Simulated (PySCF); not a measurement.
**Solver options tried on WH4 (triplet)**

Aim: find out which solver settings change the answer for WH4 (triplet).

Method: each script names its method and basis; program: PySCF 2.14.0.

1 further run of the same task is left out (for a known fault of the program). Runs told in other sessions of the task aren't counted.

### 1 The starting structure

WH4 (triplet): 5 atoms, charge 0, spin multiplicity 3.

Bond lengths: W1–H2 1.704 Å, W1–H3 1.704 Å, W1–H4 1.704 Å, W1–H5 1.704 Å. Angles: H2–W1–H3 109.5°, H2–W1–H4 109.5°, H2–W1–H5 109.5°, H3–W1–H4 109.5°, H3–W1–H5 109.5°, H4–W1–H5 109.5°.

As a file:

```xyz
5
charge 0, multiplicity 3
W     0.00000    0.00000    0.00000
H     1.39140   -0.00010    0.98380
H    -1.39140    0.00000    0.98380
H     0.00000    1.39140   -0.98380
H     0.00000   -1.39130   -0.98390
```

### 2 The base run

input.py reads:

```python
from pyscf import gto, scf, mp

mol = gto.M(
    atom='W 0 0 0; H 1.3914 -0.0001 0.9838; H -1.3914 0 0.9838; H 0 1.3914 -0.9838; H 0 -1.3913 -0.9839',
    basis='crenbl',
    ecp={'W': 'crenbl'},
    charge=0,
    spin=2,
    verbose=4,
)
mf = scf.UHF(mol)
mf.kernel()
mp.MP2(mf).kernel()
mf.dip_moment()
print('orbital energies (hartree):', [e[max(0, n-3):n+3].round(4) for e, n in zip(mf.mo_energy, mol.nelec)])
```

Run with:

```console
OMP_NUM_THREADS=1 python input.py
```

Its log is not repeated here.

In short: E(SCF) = -69.237626 Eh, 11 cycles, E(MP2) − E(SCF) = -0.24143 Eh, ⟨S²⟩ = 2.062, μ = 0.00 D (of the SCF density).

No search for the lowest state was made; open d or f shells can end in a higher solution. The triplet is typed in the script; nothing here shows that it is the ground state.

### 3 Convergence threshold 1e-11 hartree

Variant 1 changes convergence threshold: default → 1e-11 hartree.

input.py, as its differences from that of step 2:

```diff
@@ -11,2 +11,3 @@
 mf = scf.UHF(mol)
+mf.conv_tol = 1e-11
 mf.kernel()
```

Run with:

```console
OMP_NUM_THREADS=1 python input.py
```

Standard output:

```text
PySCF version 2.14.0

[INPUT] verbose = 4
[INPUT] num. atoms = 5
[INPUT] num. electrons = 18
[INPUT] charge = 0
[INPUT] spin (= nelec alpha-beta = 2S) = 2
[INPUT] symmetry False subgroup None
[INPUT] Mole.unit = angstrom
[INPUT] Symbol           X                Y                Z      unit          X                Y                Z       unit  Magmom
[INPUT]  1 W      0.000000000000   0.000000000000   0.000000000000 AA    0.000000000000   0.000000000000   0.000000000000 Bohr   0.0
[INPUT]  2 H      1.391400000000  -0.000100000000   0.983800000000 AA    2.629364929720  -0.000188972612   1.859112561347 Bohr   0.0
[INPUT]  3 H     -1.391400000000   0.000000000000   0.983800000000 AA   -2.629364929720   0.000000000000   1.859112561347 Bohr   0.0
[INPUT]  4 H      0.000000000000   1.391400000000  -0.983800000000 AA    0.000000000000   2.629364929720  -1.859112561347 Bohr   0.0
[INPUT]  5 H      0.000000000000  -1.391300000000  -0.983900000000 AA    0.000000000000  -2.629175957107  -1.859301533960 Bohr   0.0

nuclear repulsion = 18.5311318392146
number of shells = 30
number of NR pGTOs = 56
number of NR cGTOs = 56
basis = crenbl
ecp = {'W': 'crenbl'}

******** <class 'pyscf.scf.uhf.UHF'> ********
method = UHF
initial guess = minao
damping factor = 0
level_shift factor = 0
DIIS = <class 'pyscf.scf.diis.CDIIS'>
diis_start_cycle = 1
diis_space = 8
diis_damp = 0
SCF conv_tol = 1e-11
SCF conv_tol_grad = None
SCF max_cycles = 50
direct_scf = True
direct_scf_tol = 1e-13
number electrons alpha = 10  beta = 8
Set gradient conv threshold to 3.16228e-06
init E= -44.8300274113893
[... the frontier-level lines of each cycle are left out ...]

cycle= 1 E= -69.146391195823  delta_E= -24.3  |g|= 0.732  |ddm|= 5.76
cycle= 2 E= -69.2199883216847  delta_E= -0.0736  |g|= 0.0806  |ddm|= 0.381
cycle= 3 E= -69.2326186301501  delta_E= -0.0126  |g|= 0.0457  |ddm|= 0.152
cycle= 4 E= -69.2360675513983  delta_E= -0.00345  |g|= 0.0221  |ddm|= 0.116
cycle= 5 E= -69.2370682828491  delta_E= -0.001  |g|= 0.0093  |ddm|= 0.0535
cycle= 6 E= -69.2374496096048  delta_E= -0.000381  |g|= 0.00522  |ddm|= 0.0338
cycle= 7 E= -69.2376167682518  delta_E= -0.000167  |g|= 0.00156  |ddm|= 0.0346
cycle= 8 E= -69.2376253938208  delta_E= -8.63e-06  |g|= 0.00034  |ddm|= 0.00906
cycle= 9 E= -69.2376255641803  delta_E= -1.7e-07  |g|= 7.11e-05  |ddm|= 0.00156
cycle= 10 E= -69.2376255768053  delta_E= -1.26e-08  |g|= 1.35e-05  |ddm|= 0.000227
cycle= 11 E= -69.2376255771228  delta_E= -3.18e-10  |g|= 3.64e-06  |ddm|= 3.32e-05
cycle= 12 E= -69.2376255771519  delta_E= -2.92e-11  |g|= 4.21e-07  |ddm|= 1.62e-05
cycle= 13 E= -69.237625577152  delta_E= -1.42e-14  |g|= 8.26e-08  |ddm|= 1.32e-06
Extra cycle  E= -69.237625577152  delta_E= -2.84e-14  |g|= 3.41e-08  |ddm|= 2.51e-07
converged SCF energy = -69.237625577152  <S^2> = 2.0620572  2S+1 = 3.0410901

******** <class 'pyscf.mp.ump2.UMP2'> ********
nocc = (np.int64(10), np.int64(8)), nmo = (56, 56)
E(UMP2) = -69.4790533107838  E_corr = -0.241427733631858
E(SCS-UMP2) = -69.4706176259905  E_corr = -0.23299204883849
E_corr(same-spin) = -0.0654475748304688
E_corr(oppo-spin) = -0.175980158801389
Dipole moment(X, Y, Z, Debye): -0.00000, -0.00003,  0.00011
orbital energies (hartree): [array([-0.4676, -0.4082, -0.4082,  0.0394,  0.0394,  0.0394]), array([-0.4613, -0.4613, -0.4613,  0.0758,  0.0758,  0.0758])]
```

Run time: 2 s. Hardware: 1 thread of Arm Neoverse N1, shared host.

Outcome: E(SCF) = -69.237626 Eh (no change), 13 cycles, E(MP2) − E(SCF) = -0.24143 Eh, ⟨S²⟩ = 2.062, μ = 0.00 D (of the SCF density).

### 4 Damping 0.2

Variant 2 changes damping: none → 0.2.

input.py, as its differences from that of step 2:

```diff
@@ -11,2 +11,4 @@
 mf = scf.UHF(mol)
+mf.damp = 0.2
+mf.diis_start_cycle = 8
 mf.kernel()
```

Run with:

```console
OMP_NUM_THREADS=1 python input.py
```

Standard output:

```text
PySCF version 2.14.0

[INPUT] verbose = 4
[INPUT] num. atoms = 5
[INPUT] num. electrons = 18
[INPUT] charge = 0
[INPUT] spin (= nelec alpha-beta = 2S) = 2
[INPUT] symmetry False subgroup None
[INPUT] Mole.unit = angstrom
[INPUT] Symbol           X                Y                Z      unit          X                Y                Z       unit  Magmom
[INPUT]  1 W      0.000000000000   0.000000000000   0.000000000000 AA    0.000000000000   0.000000000000   0.000000000000 Bohr   0.0
[INPUT]  2 H      1.391400000000  -0.000100000000   0.983800000000 AA    2.629364929720  -0.000188972612   1.859112561347 Bohr   0.0
[INPUT]  3 H     -1.391400000000   0.000000000000   0.983800000000 AA   -2.629364929720   0.000000000000   1.859112561347 Bohr   0.0
[INPUT]  4 H      0.000000000000   1.391400000000  -0.983800000000 AA    0.000000000000   2.629364929720  -1.859112561347 Bohr   0.0
[INPUT]  5 H      0.000000000000  -1.391300000000  -0.983900000000 AA    0.000000000000  -2.629175957107  -1.859301533960 Bohr   0.0

nuclear repulsion = 18.5311318392146
number of shells = 30
number of NR pGTOs = 56
number of NR cGTOs = 56
basis = crenbl
ecp = {'W': 'crenbl'}

******** <class 'pyscf.scf.uhf.UHF'> ********
method = UHF
initial guess = minao
damping factor = 0.2
level_shift factor = 0
DIIS = <class 'pyscf.scf.diis.CDIIS'>
diis_start_cycle = 8
diis_space = 8
diis_damp = 0
SCF conv_tol = 1e-09
SCF conv_tol_grad = None
SCF max_cycles = 50
direct_scf = True
direct_scf_tol = 1e-13
number electrons alpha = 10  beta = 8
Set gradient conv threshold to 3.16228e-05
init E= -44.8300274113893
[... the frontier-level lines of each cycle are left out ...]

cycle= 1 E= -69.146391195823  delta_E= -24.3  |g|= 0.732  |ddm|= 5.76
cycle= 2 E= -69.2133176369431  delta_E= -0.0669  |g|= 0.178  |ddm|= 0.311
cycle= 3 E= -69.2288359154076  delta_E= -0.0155  |g|= 0.0655  |ddm|= 0.145
cycle= 4 E= -69.2339238303539  delta_E= -0.00509  |g|= 0.034  |ddm|= 0.0928
cycle= 5 E= -69.2358316495094  delta_E= -0.00191  |g|= 0.0215  |ddm|= 0.0541
cycle= 6 E= -69.2366345806099  delta_E= -0.000803  |g|= 0.0146  |ddm|= 0.0344
cycle= 7 E= -69.2370196325515  delta_E= -0.000385  |g|= 0.0107  |ddm|= 0.0224
cycle= 8 E= -69.2372735230269  delta_E= -0.000254  |g|= 0.00767  |ddm|= 0.0197
cycle= 9 E= -69.2374086009346  delta_E= -0.000135  |g|= 0.00585  |ddm|= 0.0136
cycle= 10 E= -69.2376005529668  delta_E= -0.000192  |g|= 0.00214  |ddm|= 0.0346
cycle= 11 E= -69.2376253063061  delta_E= -2.48e-05  |g|= 0.000606  |ddm|= 0.0154
cycle= 12 E= -69.2376255480279  delta_E= -2.42e-07  |g|= 0.000144  |ddm|= 0.000998
cycle= 13 E= -69.2376255699907  delta_E= -2.2e-08  |g|= 6.63e-05  |ddm|= 0.000789
cycle= 14 E= -69.2376255769984  delta_E= -7.01e-09  |g|= 6.9e-06  |ddm|= 0.000221
cycle= 15 E= -69.2376255771383  delta_E= -1.4e-10  |g|= 3.01e-06  |ddm|= 4.29e-05
Extra cycle  E= -69.2376255771451  delta_E= -6.82e-12  |g|= 1.86e-06  |ddm|= 5.4e-06
converged SCF energy = -69.2376255771451  <S^2> = 2.0620529  2S+1 = 3.0410872

******** <class 'pyscf.mp.ump2.UMP2'> ********
nocc = (np.int64(10), np.int64(8)), nmo = (56, 56)
E(UMP2) = -69.4790535487463  E_corr = -0.241427971601197
E(SCS-UMP2) = -69.4706179241962  E_corr = -0.232992347051101
E_corr(same-spin) = -0.0654475602350022
E_corr(oppo-spin) = -0.175980411366194
Dipole moment(X, Y, Z, Debye): -0.00000, -0.00003,  0.00011
orbital energies (hartree): [array([-0.4676, -0.4082, -0.4082,  0.0394,  0.0394,  0.0394]), array([-0.4613, -0.4613, -0.4613,  0.0758,  0.0758,  0.0758])]
```

Wall time 2.1 s (1 thread of Arm Neoverse N1, shared host).

Result: E(SCF) = -69.237626 Eh (no change), 15 cycles, E(MP2) − E(SCF) = -0.24143 Eh, ⟨S²⟩ = 2.062, μ = 0.00 D (of the SCF density).

The script also starts DIIS later, which adds to the count of cycles.

### 5 Side by side

| run | E(SCF) (hartree) | from base (eV) | cycles | gap, α spin (eV) | SCF dipole (D) | after the SCF |
| --- | --- | --- | --- | --- | --- | --- |
| base | -69.237626 | 0 | 11 | 12.18 | 0.00 | MP2 correlation -6.570 eV |
| convergence threshold 1e-11 hartree | -69.237626 | 0.0000 | 13 | 12.18 | 0.00 | MP2 correlation -6.570 eV |
| damping 0.2 | -69.237626 | 0.0000 | 15 | 12.18 | 0.00 | MP2 correlation -6.570 eV |

Wall time on 1 thread of Arm Neoverse N1, shared host, start-up included: base 2 s; convergence threshold 1e-11 hartree 2 s; damping 0.2 2.1 s.

Distance from each run's final energy (log10 hartree) by cycle:

| run | cycle 1 | cycle 2 | cycle 3 | cycle 5 | cycle 8 | cycle 12 |
| --- | --- | --- | --- | --- | --- | --- |
| base | -1.0 | -1.8 | -2.3 | -3.3 | -6.7 | done |
| convergence threshold 1e-11 hartree | -1.0 | -1.8 | -2.3 | -3.3 | -6.7 | < -11 |
| damping 0.2 | -1.0 | -1.6 | -2.1 | -2.7 | -3.5 | -7.5 |

**Reading.** No change of the SCF energy comes from convergence threshold 1e-11 hartree or damping 0.2. The base needs 11 cycles and the run with damping 0.2 needs 15.
